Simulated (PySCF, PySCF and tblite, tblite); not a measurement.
# 2-tert-butyloxirane (C6H12O): a path driven as rotation about a bond, and NMR exchange

Aim: the barrier and rate of rotation about a bond in 2-tert-butyloxirane (C6H12O) (`CC(C)(C)[C@H]1CO1`), and what it does to NMR lines.

Programs: PySCF 2.14.0 with density-fitted response routines of our own, and tblite 0.8.0. All values are computed, except where a source is named. Atoms count from 0 throughout.

### 1 The starting structure

19 atoms, charge 0, multiplicity 1; geometry from: force field or distance geometry start.

Bonds of the start (Å): C0–C1 1.55, C0–H7 1.10, C0–H8 1.09, C0–H9 1.09, C1–C2 1.53, C1–C3 1.54, C1–C4 1.51, C2–H10 1.10, C2–H11 1.09, C2–H12 1.09, C3–H13 1.09, C3–H14 1.10, C3–H15 1.10, C4–C5 1.50, C4–H16 1.09, C4–O6 1.43, C5–H17 1.08, C5–H18 1.09, C5–O6 1.43.

### 2 GFN2-xTB relaxation, start minimum

What the job is given:

```
{"job": {"xc": "GFN2-xTB", "basis": "xTB", "kind": "relax"}, "charge": 0, "multiplicity": 1}
C     -0.288500    -0.269000     1.489300
C     -0.361700     0.038200    -0.027800
C     -1.567400    -0.702000    -0.605700
C     -0.542600     1.556300    -0.222000
C      0.882300    -0.404500    -0.769500
C      2.275400    -0.340800    -0.211600
O      1.544200    -1.567900    -0.278000
H     -1.218700     0.042400     1.993100
H      0.527800     0.267600     1.979600
H     -0.160300    -1.336600     1.687200
H     -2.507800    -0.397000    -0.113600
H     -1.477300    -1.787300    -0.498000
H     -1.691600    -0.486700    -1.669200
H     -0.616800     1.804100    -1.279100
H     -1.450800     1.917600     0.289000
H      0.308700     2.105900     0.204200
H      0.781100    -0.304900    -1.849100
H      3.106400    -0.226000    -0.898000
H      2.447700     0.099600     0.771900
```

On the command line:

```bash
$ OMP_NUM_THREADS=1 python ens_run.py task.json out
```

One launch serves the whole session.

Log:

```text
step      E/eV     max force
  0    -626.13068    1.650
  1    -626.20340    0.795
  2    -626.22269    0.339
  3    -626.23712    0.255
  4    -626.24221    0.185
  5    -626.24614    0.165
  6    -626.24848    0.153
  7    -626.25100    0.143
  8    -626.25279    0.126
  9    -626.25389    0.092
 10    -626.25446    0.057
 11    -626.25488    0.058
 12    -626.25525    0.047
 13    -626.25553    0.041
 14    -626.25575    0.038
 15    -626.25597    0.037
 16    -626.25623    0.047
 17    -626.25651    0.046
 18    -626.25678    0.034
 19    -626.25703    0.033
 20    -626.25727    0.048
 21    -626.25754    0.048
 22    -626.25791    0.047
 23    -626.25836    0.043
 24    -626.25883    0.040
 25    -626.25917    0.046
 26    -626.25936    0.032
 27    -626.25949    0.026
 28    -626.25961    0.028
 29    -626.25977    0.034
 30    -626.25994    0.043
 31    -626.26011    0.038
 32    -626.26026    0.025
 33    -626.26041    0.032
 34    -626.26055    0.030
 35    -626.26067    0.024
 36    -626.26075    0.019
 37    -626.26082    0.021
 38    -626.26089    0.023
 39    -626.26097    0.023
 40    -626.26104    0.016
 41    -626.26108    0.014
 42    -626.26112    0.016
 43    -626.26116    0.018
 44    -626.26123    0.021
 45    -626.26131    0.026
 46    -626.26139    0.025
 47    -626.26146    0.018
 48    -626.26151    0.018
 49    -626.26155    0.015
 50    -626.26158    0.013
 51    -626.26162    0.012
 52    -626.26166    0.015
 53    -626.26170    0.017
 54    -626.26176    0.015
 55    -626.26180    0.017
 56    -626.26184    0.017
 57    -626.26188    0.014
 58    -626.26191    0.015
 59    -626.26195    0.012
 60    -626.26198    0.013
 61    -626.26202    0.012
 62    -626.26205    0.013
 63    -626.26208    0.014
 64    -626.26212    0.014
 65    -626.26216    0.018
 66    -626.26221    0.023
 67    -626.26228    0.025
 68    -626.26235    0.024
 69    -626.26244    0.024
 70    -626.26252    0.020
 71    -626.26258    0.018
 72    -626.26263    0.012
 73    -626.26266    0.011
 74    -626.26268    0.010
 75    -626.26269    0.008
 76    -626.26270    0.006
 77    -626.26271    0.006
 78    -626.26272    0.008
 79    -626.26273    0.007
 80    -626.26274    0.007
 81    -626.26275    0.009
 82    -626.26277    0.011
 83    -626.26279    0.009
 84    -626.26280    0.006
 85    -626.26280    0.006
 86    -626.26281    0.006
 87    -626.26281    0.005
 88    -626.26282    0.004
 89    -626.26282    0.004
 90    -626.26282    0.004
 91    -626.26282    0.005
 92    -626.26283    0.005
 93    -626.26283    0.005
 94    -626.26284    0.007
 95    -626.26285    0.009
 96    -626.26286    0.010
 97    -626.26287    0.009
 98    -626.26288    0.008
 99    -626.26288    0.005
100    -626.26289    0.004
101    -626.26289    0.003
102    -626.26289    0.003
103    -626.26289    0.004
104    -626.26289    0.004
105    -626.26290    0.004
106    -626.26290    0.005
107    -626.26290    0.005
108    -626.26290    0.004
109    -626.26291    0.003
```

The energy fell by 0.132 eV, and the atoms moved 0.10 Å (root mean square).

### 3 Relaxed scan, rotation

What the job is given:

```
{"job": {"xc": "GFN2-xTB", "basis": "xTB", "coordinate": [["t", [0, 1, 4, 5], 0.1111111111111111], ["t", [0, 1, 4, 6], 0.1111111111111111], ["t", [0, 1, 4, 16], 0.1111111111111111], ["t", [2, 1, 4, 5], 0.1111111111111111], ["t", [2, 1, 4, 6], 0.1111111111111111], ["t", [2, 1, 4, 16], 0.1111111111111111], ["t", [3, 1, 4, 5], 0.1111111111111111], ["t", [3, 1, 4, 6], 0.1111111111111111], ["t", [3, 1, 4, 16], 0.1111111111111111]], "kind": "drive"}, "charge": 0, "multiplicity": 1}
C     -0.267395    -0.236297     1.488166
C     -0.373864     0.065235    -0.007599
C     -1.568340    -0.696047    -0.592952
C     -0.550527     1.569719    -0.231244
C      0.874740    -0.386221    -0.757389
C      2.223412    -0.388135    -0.188518
O      1.510930    -1.574785    -0.390300
H     -1.234075    -0.091627     1.964226
H      0.449228     0.423193     1.972364
H      0.043201    -1.267593     1.638925
H     -2.489576    -0.392238    -0.101454
H     -1.431911    -1.765454    -0.451954
H     -1.665397    -0.498810    -1.658503
H     -0.658895     1.790884    -1.290897
H     -1.439617     1.921518     0.286176
H      0.309981     2.117382     0.147142
H      0.802285    -0.239951    -1.835761
H      3.075986    -0.236811    -0.842024
H      2.380032    -0.104708     0.844132
```

Log:

```text
point  coordinate     E/eV
  0      6.400     -626.25086
  1     -8.500     -626.22520
  2    -23.500     -626.18653
  3    -38.800     -626.16695
  4    -54.000     -626.18202
  5    -69.100     -626.21623
  6    -84.000     -626.24936
  7    -98.800     -626.26183
```

The highest point is number 3, 1.9 kcal/mol above the first.

### 4 Nudged elastic band, leg 1

The job, as its differences from that of step 3:

```diff
@@ -1,2 +1,2 @@
-{"job": {"xc": "GFN2-xTB", "basis": "xTB", "coordinate": [["t", [0, 1, 4, 5], 0.1111111111111111], ["t", [0, 1, 4, 6], 0.1111111111111111], ["t", [0, 1, 4, 16], 0.1111111111111111], ["t", [2, 1, 4, 5], 0.1111111111111111], ["t", [2, 1, 4, 6], 0.1111111111111111], ["t", [2, 1, 4, 16], 0.1111111111111111], ["t", [3, 1, 4, 5], 0.1111111111111111], ["t", [3, 1, 4, 6], 0.1111111111111111], ["t", [3, 1, 4, 16], 0.1111111111111111]], "kind": "drive"}, "charge": 0, "multiplicity": 1}
+{"job": {"xc": "GFN2-xTB", "basis": "xTB", "kind": "neb"}, "charge": 0, "multiplicity": 1}
 C     -0.267395    -0.236297     1.488166
```

Log:

```text
image   E - E0 / eV
  0       0.0000
  1       0.0248
  2       0.0647
  3       0.0976
  4       0.0715
  5       0.0217
  6       0.0000
```

The highest point is number 3, 2.3 kcal/mol above the first.

### 5 Saddle search, leg 1

What the job is given:

```
{"job": {"xc": "GFN2-xTB", "basis": "xTB", "kind": "saddle"}, "charge": 0, "multiplicity": 1}
C     -0.471591    -0.459268     1.533767
C     -0.368399    -0.039685     0.065235
C     -1.578571    -0.569199    -0.710645
C     -0.358065     1.489301    -0.039877
C      0.901554    -0.651249    -0.541731
C      2.205362     0.016916    -0.567775
O      1.948720    -1.046123     0.298860
H     -1.390342    -0.079635     1.974049
H      0.374690    -0.073834     2.096204
H     -0.462356    -1.543216     1.616827
H     -2.496314    -0.167688    -0.287750
H     -1.626489    -1.654433    -0.663576
H     -1.524208    -0.268712    -1.755246
H     -0.239784     1.800160    -1.075883
H     -1.297725     1.889232     0.334390
H      0.445755     1.922708     0.548674
H      0.711965    -1.358976    -1.348094
H      2.897882    -0.191725    -1.376922
H      2.327917     0.985427    -0.100505
```

Log:

```text
step      E/eV     max force
  0    -626.16534   0.0243
  1    -626.16789   0.1064
  2    -626.16758   0.0322
  3    -626.16841   0.0370
  4    -626.16848   0.0160
  5    -626.16850   0.0087
  6    -626.16850   0.0000
lowest wavenumbers (cm-1): -77.3 184.1 236.3 244.2 257.4 288.3
```

Point group C1; 1 imaginary mode, 77i cm⁻¹, carried by O6, C5, H18. Steps downhill from it reached both ends.

### 6 Shieldings, start: PBE0/pcSseg-1

What the job is given:

```
{"job": {"kind": "nmr", "xc": "PBE0", "basis": "pcSseg-1", "pop": false}, "charge": 0, "multiplicity": 1}
C     -0.267395    -0.236297     1.488166
C     -0.373864     0.065235    -0.007599
C     -1.568340    -0.696047    -0.592952
C     -0.550527     1.569719    -0.231244
C      0.874740    -0.386221    -0.757389
C      2.223412    -0.388135    -0.188518
O      1.510930    -1.574785    -0.390300
H     -1.234075    -0.091627     1.964226
H      0.449228     0.423193     1.972364
H      0.043201    -1.267593     1.638925
H     -2.489576    -0.392238    -0.101454
H     -1.431911    -1.765454    -0.451954
H     -1.665397    -0.498810    -1.658503
H     -0.658895     1.790884    -1.290897
H     -1.439617     1.921518     0.286176
H      0.309981     2.117382     0.147142
H      0.802285    -0.239951    -1.835761
H      3.075986    -0.236811    -0.842024
H      2.380032    -0.104708     0.844132
```

Log:

```text
coarse grid: 15048 points
cycle   1  E = -310.5055673257  dE =  8.704e-01  |g| = 6.214e-01  |ddm| = 3.669e+00
cycle   2  E = -310.4296656732  dE =  7.590e-02  |g| = 9.025e-01  |ddm| = 1.268e+00
cycle   3  E = -310.5872725686  dE = -1.576e-01  |g| = 1.170e-01  |ddm| = 8.182e-01
cycle   4  E = -310.5898008177  dE = -2.528e-03  |g| = 3.526e-02  |ddm| = 1.076e-01
cycle   5  E = -310.5900748521  dE = -2.740e-04  |g| = 7.140e-03  |ddm| = 3.842e-02
cycle   6  E = -310.5900846208  dE = -9.769e-06  |g| = 3.042e-03  |ddm| = 9.299e-03
final grid: 142920 points
cycle   7  E = -310.6439974435  dE = -4.913e-05  |g| = 1.341e-02  |ddm| = 3.937e-02
cycle   8  E = -310.6439517873  dE =  4.566e-05  |g| = 2.023e-02  |ddm| = 2.845e-02
cycle   9  E = -310.6440364617  dE = -8.467e-05  |g| = 2.006e-03  |ddm| = 1.751e-02
cycle  10  E = -310.6440372753  dE = -8.136e-07  |g| = 2.505e-04  |ddm| = 1.749e-03
cycle  11  E = -310.6440372861  dE = -1.079e-08  |g| = 1.170e-04  |ddm| = 3.799e-04
cycle  12  E = -310.6440372890  dE = -2.942e-09  |g| = 2.533e-05  |ddm| = 1.047e-04
cycle  13  E = -310.6440372891  dE = -1.322e-10  |g| = 5.142e-06  |ddm| = 2.608e-05
converged SCF energy = -310.6440372891

GIAO shielding tensors (ppm)
atom      isotropic    diamagn.    paramagn.     s11        s22        s33       span
  0 C      165.327     248.289     -82.962    147.165    157.330    191.488     44.323
  1 C      153.448     243.168     -89.720    145.304    153.941    161.099     15.795
  2 C      156.687     247.778     -91.091    135.522    148.068    186.472     50.950
  3 C      157.847     247.874     -90.027    138.203    147.759    187.579     49.375
  4 C      128.884     247.414    -118.530     74.941    128.123    183.589    108.648
  5 C      146.245     253.709    -107.464     98.835    160.142    179.758     80.923
  6 O      323.749     397.017     -73.267    172.919    378.148    420.182    247.263
  7 H       31.205      31.409      -0.204     26.882     29.135     37.597     10.715
  8 H       31.292      31.892      -0.600     26.963     29.138     37.774     10.812
  9 H       30.566      31.403      -0.837     25.660     29.878     36.161     10.501
 10 H       30.845      31.176      -0.331     26.953     28.367     37.216     10.264
 11 H       30.249      31.083      -0.834     25.910     28.564     36.272     10.362
 12 H       30.697      31.249      -0.552     27.060     27.950     37.082     10.022
 13 H       30.654      31.274      -0.620     26.970     28.034     36.958      9.989
 14 H       30.669      31.167      -0.499     26.940     28.073     36.993     10.052
 15 H       30.851      31.359      -0.508     26.522     28.915     37.116     10.594
 16 H       29.316      31.950      -2.635     22.788     27.993     37.166     14.377
 17 H       29.301      29.485      -0.184     23.684     25.755     38.465     14.781
 18 H       29.407      32.007      -2.600     23.491     29.765     34.966     11.475
```

It took 18 s on 1 thread of Arm Neoverse V2, shared host; peak memory 0.88 GiB.

In short: HOMO -7.68 eV, LUMO 1.41 eV; dipole 1.78 D.

### 7 Shieldings, saddle of leg 1: PBE0/pcSseg-1

What the job is given:

```
{"job": {"kind": "nmr", "xc": "PBE0", "basis": "pcSseg-1", "pop": false}, "charge": 0, "multiplicity": 1}
C     -0.482351    -0.459879     1.539732
C     -0.366324    -0.040145     0.072017
C     -1.570020    -0.575311    -0.710377
C     -0.354248     1.489496    -0.025443
C      0.903543    -0.650859    -0.535378
C      2.201801     0.026900    -0.598052
O      1.967081    -1.018742     0.296257
H     -1.376599    -0.029946     1.984547
H      0.386400    -0.123743     2.099738
H     -0.534739    -1.542822     1.619562
H     -2.493470    -0.183599    -0.291018
H     -1.607206    -1.661272    -0.662826
H     -1.512474    -0.275029    -1.754748
H     -0.159622     1.809064    -1.047084
H     -1.320972     1.883550     0.280091
H      0.401982     1.918874     0.626470
H      0.708410    -1.376123    -1.324870
H      2.880386    -0.195943    -1.415302
H      2.328422     1.005529    -0.153316
```

Log:

```text
coarse grid: 15048 points
cycle   1  E = -310.4980458704  dE =  8.644e-01  |g| = 6.254e-01  |ddm| = 3.668e+00
cycle   2  E = -310.4203291306  dE =  7.772e-02  |g| = 9.107e-01  |ddm| = 1.279e+00
cycle   3  E = -310.5807325755  dE = -1.604e-01  |g| = 1.174e-01  |ddm| = 8.192e-01
cycle   4  E = -310.5832839102  dE = -2.551e-03  |g| = 3.512e-02  |ddm| = 1.073e-01
cycle   5  E = -310.5835558728  dE = -2.720e-04  |g| = 7.134e-03  |ddm| = 3.809e-02
cycle   6  E = -310.5835657319  dE = -9.859e-06  |g| = 2.992e-03  |ddm| = 9.560e-03
final grid: 142920 points
cycle   7  E = -310.6383075342  dE = -5.391e-05  |g| = 1.337e-02  |ddm| = 3.996e-02
cycle   8  E = -310.6382631165  dE =  4.442e-05  |g| = 2.002e-02  |ddm| = 2.832e-02
cycle   9  E = -310.6383467173  dE = -8.360e-05  |g| = 2.053e-03  |ddm| = 1.743e-02
cycle  10  E = -310.6383475606  dE = -8.432e-07  |g| = 2.703e-04  |ddm| = 1.792e-03
cycle  11  E = -310.6383475735  dE = -1.292e-08  |g| = 1.182e-04  |ddm| = 4.093e-04
cycle  12  E = -310.6383475765  dE = -2.977e-09  |g| = 2.864e-05  |ddm| = 1.086e-04
cycle  13  E = -310.6383475766  dE = -1.738e-10  |g| = 5.301e-06  |ddm| = 2.770e-05
converged SCF energy = -310.6383475766

GIAO shielding tensors (ppm)
atom      isotropic    diamagn.    paramagn.     s11        s22        s33       span
  0 C      159.504     246.943     -87.439    146.774    147.773    183.966     37.192
  1 C      156.017     243.512     -87.496    148.535    153.880    165.635     17.100
  2 C      153.627     248.092     -94.465    131.864    145.134    183.884     52.020
  3 C      155.995     247.733     -91.739    137.416    147.207    183.361     45.946
  4 C      128.901     246.840    -117.939     74.816    124.318    187.569    112.752
  5 C      142.719     253.259    -110.539     96.998    151.635    179.525     82.527
  6 O      312.690     397.066     -84.376    133.754    375.519    428.798    295.044
  7 H       31.060      31.211      -0.151     27.214     28.704     37.263     10.048
  8 H       30.571      31.102      -0.532     25.725     29.683     36.303     10.578
  9 H       30.641      31.149      -0.508     27.247     27.618     37.057      9.810
 10 H       30.759      31.247      -0.488     27.073     28.295     36.909      9.835
 11 H       30.525      31.274      -0.748     26.676     28.146     36.753     10.077
 12 H       30.496      31.277      -0.781     26.754     28.162     36.571      9.817
 13 H       30.803      31.578      -0.774     27.180     28.438     36.792      9.612
 14 H       30.946      31.405      -0.459     26.831     28.717     37.290     10.459
 15 H       30.863      31.822      -0.960     26.782     29.205     36.601      9.819
 16 H       29.261      31.701      -2.440     21.590     29.040     37.151     15.561
 17 H       29.230      29.482      -0.252     23.645     25.731     38.316     14.671
 18 H       29.299      31.850      -2.551     24.001     29.074     34.823     10.822
```

It took 18 s on 1 thread of Arm Neoverse V2, shared host; peak memory 0.96 GiB.

In short: HOMO -7.62 eV, LUMO 1.44 eV; dipole 1.78 D.

### 8 Kinetics and line shapes

What the job is given:

```
{"job": {"smiles": "CC(C)(C)C1CO1", "charge": 0, "mult": 1, "motion": "rotation", "what": "crowded single bond", "atoms": [1, 4], "drives": [{"terms": [["t", [0, 1, 4, 5], 0.1111111111111111], ["t", [0, 1, 4, 6], 0.1111111111111111], ["t", [0, 1, 4, 16], 0.1111111111111111], ["t", [2, 1, 4, 5], 0.1111111111111111], ["t", [2, 1, 4, 6], 0.1111111111111111], ["t", [2, 1, 4, 16], 0.1111111111111111], ["t", [3, 1, 4, 5], 0.1111111111111111], ["t", [3, 1, 4, 6], 0.1111111111111111], ["t", [3, 1, 4, 16], 0.1111111111111111]], "by": -120, "n": 8}], "study": "path", "level": {"kind": "nmr", "xc": "PBE0", "basis": "pcSseg-1"}, "fields": [270, 600, 700], "first": 0, "seed": 309, "kind": "path"}, "charge": 0, "multiplicity": 1}
C     -0.267395    -0.236297     1.488166
C     -0.373864     0.065235    -0.007599
C     -1.568340    -0.696047    -0.592952
C     -0.550527     1.569719    -0.231244
C      0.874740    -0.386221    -0.757389
C      2.223412    -0.388135    -0.188518
O      1.510930    -1.574785    -0.390300
H     -1.234075    -0.091627     1.964226
H      0.449228     0.423193     1.972364
H      0.043201    -1.267593     1.638925
H     -2.489576    -0.392238    -0.101454
H     -1.431911    -1.765454    -0.451954
H     -1.665397    -0.498810    -1.658503
H     -0.658895     1.790884    -1.290897
H     -1.439617     1.921518     0.286176
H      0.309981     2.117382     0.147142
H      0.802285    -0.239951    -1.835761
H      3.075986    -0.236811    -0.842024
H      2.380032    -0.104708     0.844132
```

Log:

```text
stationary points (kcal/mol above the start)
  n  kind          group   xTB      DFT    lowest mode
  0  minimum      C1       0.00     0.00      63.8
  1  saddle       C1       2.18     3.61     -77.3
  2  minimum      C1       0.00     0.00      64.2

GFN2-xTB energies: T/K, barrier G, reaction G (kcal/mol), k forward, k back (1/s)
 150.00     2.39    -0.00   2.08e+09   2.06e+09
 200.00     2.51    -0.00   1.52e+10    1.5e+10
 250.00     2.64    -0.01    5.1e+10   5.05e+10
 298.15     2.78    -0.01   1.13e+11   1.12e+11
 350.00     2.95    -0.01   2.11e+11   2.08e+11
 400.00     3.11    -0.01   3.33e+11   3.29e+11
 500.00     3.46    -0.01   6.39e+11   6.31e+11

PBE0/pcSseg-1 + D3(BJ) energies: T/K, barrier G, reaction G (kcal/mol), k forward, k back (1/s)
 150.00     3.82    -0.00   1.72e+07   1.71e+07
 200.00     3.94    -0.00   4.17e+08   4.13e+08
 250.00     4.07    -0.01   2.88e+09   2.85e+09
 298.15     4.21    -0.01   1.02e+10      1e+10
 350.00     4.38    -0.01    2.7e+10   2.67e+10
 400.00     4.54    -0.01   5.51e+10   5.45e+10
 500.00     4.89    -0.01   1.52e+11    1.5e+11
```

Barriers by level (kcal/mol; entropies in cal/(mol K)). Zero-point and thermal terms come from xTB in every row. ΔG‡ leaves symmetry out; the rate counts equivalent paths (a factor of 2); effective ΔG‡, where given, is the barrier that would give that rate by Eyring's equation alone:

```tsv
level	ΔE‡	with zero-point	ΔH‡	ΔS‡	ΔG‡ (298 K)	ΔE of reaction	k at 298 K (1/s)	effective ΔG‡
GFN2-xTB	2.18	2.18	1.62	-3.9	2.78	0.00	1.1e+11	2.37
PBE0/pcSseg-1 + D3(BJ)	3.61	3.61	3.05	-3.9	4.21	0.00	1e+10	3.80
```

Sites that the driver pairs across this motion, and where their lines would merge (no couplings; faster rotations or exchange between molecules can average them sooner):

```tsv
nucleus	sites: shielding (ppm)	proton frequency (MHz)	spread (Hz)	coalescence (K)	lines at 298 K
13C	C0: 165.3; C2: 156.7; C3: 157.8	270	587	85	1
13C	C0: 165.3; C2: 156.7; C3: 157.8	600	1304	88	1
13C	C0: 165.3; C2: 156.7; C3: 157.8	700	1521	89	1
1H	H7, H8, H9: 31.02; H10, H11, H12: 30.60; H13, H14, H15: 30.72	270	114	79	1
1H	H7, H8, H9: 31.02; H10, H11, H12: 30.60; H13, H14, H15: 30.72	600	254	81	1
1H	H7, H8, H9: 31.02; H10, H11, H12: 30.60; H13, H14, H15: 30.72	700	297	82	1
```

### 9 Outcome

```
                        quantity                              value
barrier (PBE0/pcSseg-1 + D3(BJ))   ΔE‡ 3.6, ΔG‡(298 K) 4.2 kcal/mol
              barrier (GFN2-xTB)                   ΔE‡ 2.2 kcal/mol
                   rate at 298 K                          1e+10 s⁻¹
                 end of the path  the start, renumbered or mirrored
           coalescence of 13C C0                    89 K at 700 MHz
```

The barrier is 3.6 kcal/mol at the DFT level (xTB: 2.2); with thermal terms and the count of paths the DFT value gives a rate of 1e+10 s⁻¹ at 298 K. An error of 1.4 kcal/mol changes that rate tenfold. The 13C lines of C0 and its partners, 1521 Hz apart at 700 MHz, merge at 89 K, so by this path alone the exchange at 298 K is fast for them; other paths were not followed.
